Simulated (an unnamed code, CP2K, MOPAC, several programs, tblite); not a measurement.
Energy against volume for an ordered 4-atom cell of Mg2TeS on the rocksalt lattice (R-3m), at fixed shape and fractional coordinates, computed by several methods (PBE and r2SCAN, where shown, with plane waves in the unnamed code); the cell shown is that of r2SCAN. With free coordinates or axes held, a curve is too stiff, and on another method's shape its minimum isn't the method's own volume. It is trigonal, R-3m (No. 166); conventional cell a = 3.948 Å, c = 19.403 Å, 21.83 Å³ an atom. S is surrounded by 6 Mg at 2.70 Å; Te is surrounded by 6 Mg at 2.90 Å; Mg is surrounded by 3 S at 2.70 Å and 3 Te at 2.90 Å. Computed, not measured; no magnetism was allowed, and whether the structure is a known phase isn't checked. Energies count from each curve's lowest point; fits are third-order Birch-Murnaghan.

```xyz
4
Lattice="1.9741 1.1398 6.4677 -1.9741 1.1398 6.4677 0.0000 -2.2795 6.4677" Properties=species:S:1:pos:R:3 pbc="T T T"
S     1.9741    1.1398    6.4677
Te    0.0000    0.0000    9.7015
Mg    0.0000    0.0000    5.0186
Mg    0.0000    0.0000   14.3844
```

PBE/DZVP (CP2K), on the shape of the cell shown:
```tsv
V (Å³/atom)	E (meV/atom)
19.209	110.59
20.519	21.79
21.828	10.31
23.138	0.00
24.448	13.94
```
The points scatter about a smooth fit, so no fit is quoted.

Q: r2SCAN, on the shape of its own relaxed cell, gives
```tsv
V (Å³/atom)	E (meV/atom)
20.519	16.94
21.173	4.04
21.828	0.00
22.483	3.57
23.138	13.68
```
What equilibrium volume and bulk modulus follow?

A: V₀ = 21.83 Å³ an atom and B₀ = 62 GPa.

GFN1-xTB (tblite), on the shape of the cell shown, as a cluster of 108 atoms at the zone centre:

| V (Å³/atom) | E (meV/atom) |
| --- | --- |
| 19.209 | 0.00 |
| 20.519 | 4.50 |
| 21.828 | 38.55 |
| 23.138 | 93.45 |
| 24.448 | 163.23 |

This method gives a far smaller gap than DFT, or none.
The lowest point is an end point, so the minimum isn't bracketed.

PM7 (MOPAC), on the shape of the cell shown, as a cluster of 108 atoms at the zone centre:
```tsv
V (Å³/atom)	E (meV/atom)
19.209	0.00
20.519	94.72
21.828	251.57
23.138	452.61
24.448	680.42
```
The lowest point is an end point, so the minimum isn't bracketed.

light PBE (260 eV, its own mesh), on the shape of the cell shown:

| V (Å³/atom) | E (meV/atom) |
| --- | --- |
| 20.082 | 44.00 |
| 20.955 | 10.48 |
| 21.828 | 0.43 |
| 22.701 | 0.00 |
| 23.575 | 10.56 |
| 24.448 | 30.33 |

The points scatter about a smooth fit, as a low cutoff and a light mesh can make them, so no fit is quoted.

Spin-orbit coupling is left out, which matters wherever the heavy atoms make up the band edges.

Wall-clock times, where recorded: PBE single point in the unnamed code (6 runs, 4 atoms), 0.86 to 1 s each on 2 threads; r2SCAN single point in the unnamed code (5 runs, 4 atoms), 6.5 to 8 s each on 2 threads. They ran on Arm Neoverse V1. The times give a sense of scale. The hosts were shared, and the unnamed code was a development build.
